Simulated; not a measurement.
# C3H5NSi: the cost of one run

All numbers below are computed with an electronic-structure code (RHF/def2-SVP).

**1. The system as given**

Bond lengths: Si1–C2 1.866 Å, C2–C3 1.230 Å, C3–N4 1.200 Å, C2–C5 1.772 Å, C3–C5 1.648 Å, Si1–H6 1.463 Å, Si1–H7 1.451 Å, Si1–H8 1.532 Å, C5–H9 1.162 Å, C5–H10 1.073 Å. Angles (14 of 18 angles, heavy atoms first): Si1–C2–C3 133.5°, Si1–C2–C5 126.9°, C3–C2–C5 63.6°, C2–C3–N4 149.5°, C2–C3–C5 74.4°, N4–C3–C5 75.2°, C2–C5–C3 42.0°, C2–Si1–H6 110.4°, C2–Si1–H7 112.4°, C2–Si1–H8 105.9°, C2–C5–H9 116.8°, C2–C5–H10 119.8°, C3–C5–H9 121.9°, C3–C5–H10 123.9°.

Coordinates:

```xyz
10

Si   -0.6593   -1.5408   -0.3847
C     0.4175   -0.2883    0.4838
C     1.4030    0.3635    0.1408
N     1.9363    1.4274   -0.0157
C     0.2284    1.4734    0.4646
H    -1.3762   -2.3605    0.5923
H     0.0820   -2.3338   -1.3480
H    -1.7181   -0.7306   -1.1401
H     0.1524    2.0034    1.4963
H    -0.3828    1.9352   -0.2864
```

**2. Preparing the start**

The input, input.yaml:

```yaml
crystal:
  periodic: [false, false, false]
  atoms:
    - { symbol: Si, position_ang: [-0.6593, -1.5408, -0.3847] }
    - { symbol: C, position_ang: [0.4175, -0.2883, 0.4838] }
    - { symbol: C, position_ang: [1.403, 0.3635, 0.1408] }
    - { symbol: "N", position_ang: [1.9363, 1.4274, -0.0157] }
    - { symbol: C, position_ang: [0.2284, 1.4734, 0.4646] }
    - { symbol: H, position_ang: [-1.3762, -2.3605, 0.5923] }
    - { symbol: H, position_ang: [0.082, -2.3338, -1.348] }
    - { symbol: H, position_ang: [-1.7181, -0.7306, -1.1401] }
    - { symbol: H, position_ang: [0.1524, 2.0034, 1.4963] }
    - { symbol: H, position_ang: [-0.3828, 1.9352, -0.2864] }
basis:
  gaussian: { orbitals: def2-SVP }
hamiltonian:
  xc: hf
relax:
  f_tol: 0.02
  max_steps: 40
scf:
  lower_state_search: "off"
```

Command:

```
$ dft run input.yaml --threads 1 --pin off --max-ram 2048MiB --backend cpu --events-out ev --progress --plain --runs-dir out
```

**Question.** How long does this run take on 1 thread of an Arm CPU, shared host, and how much memory does it need?

About 34 s, with a peak of 0.18 GiB.
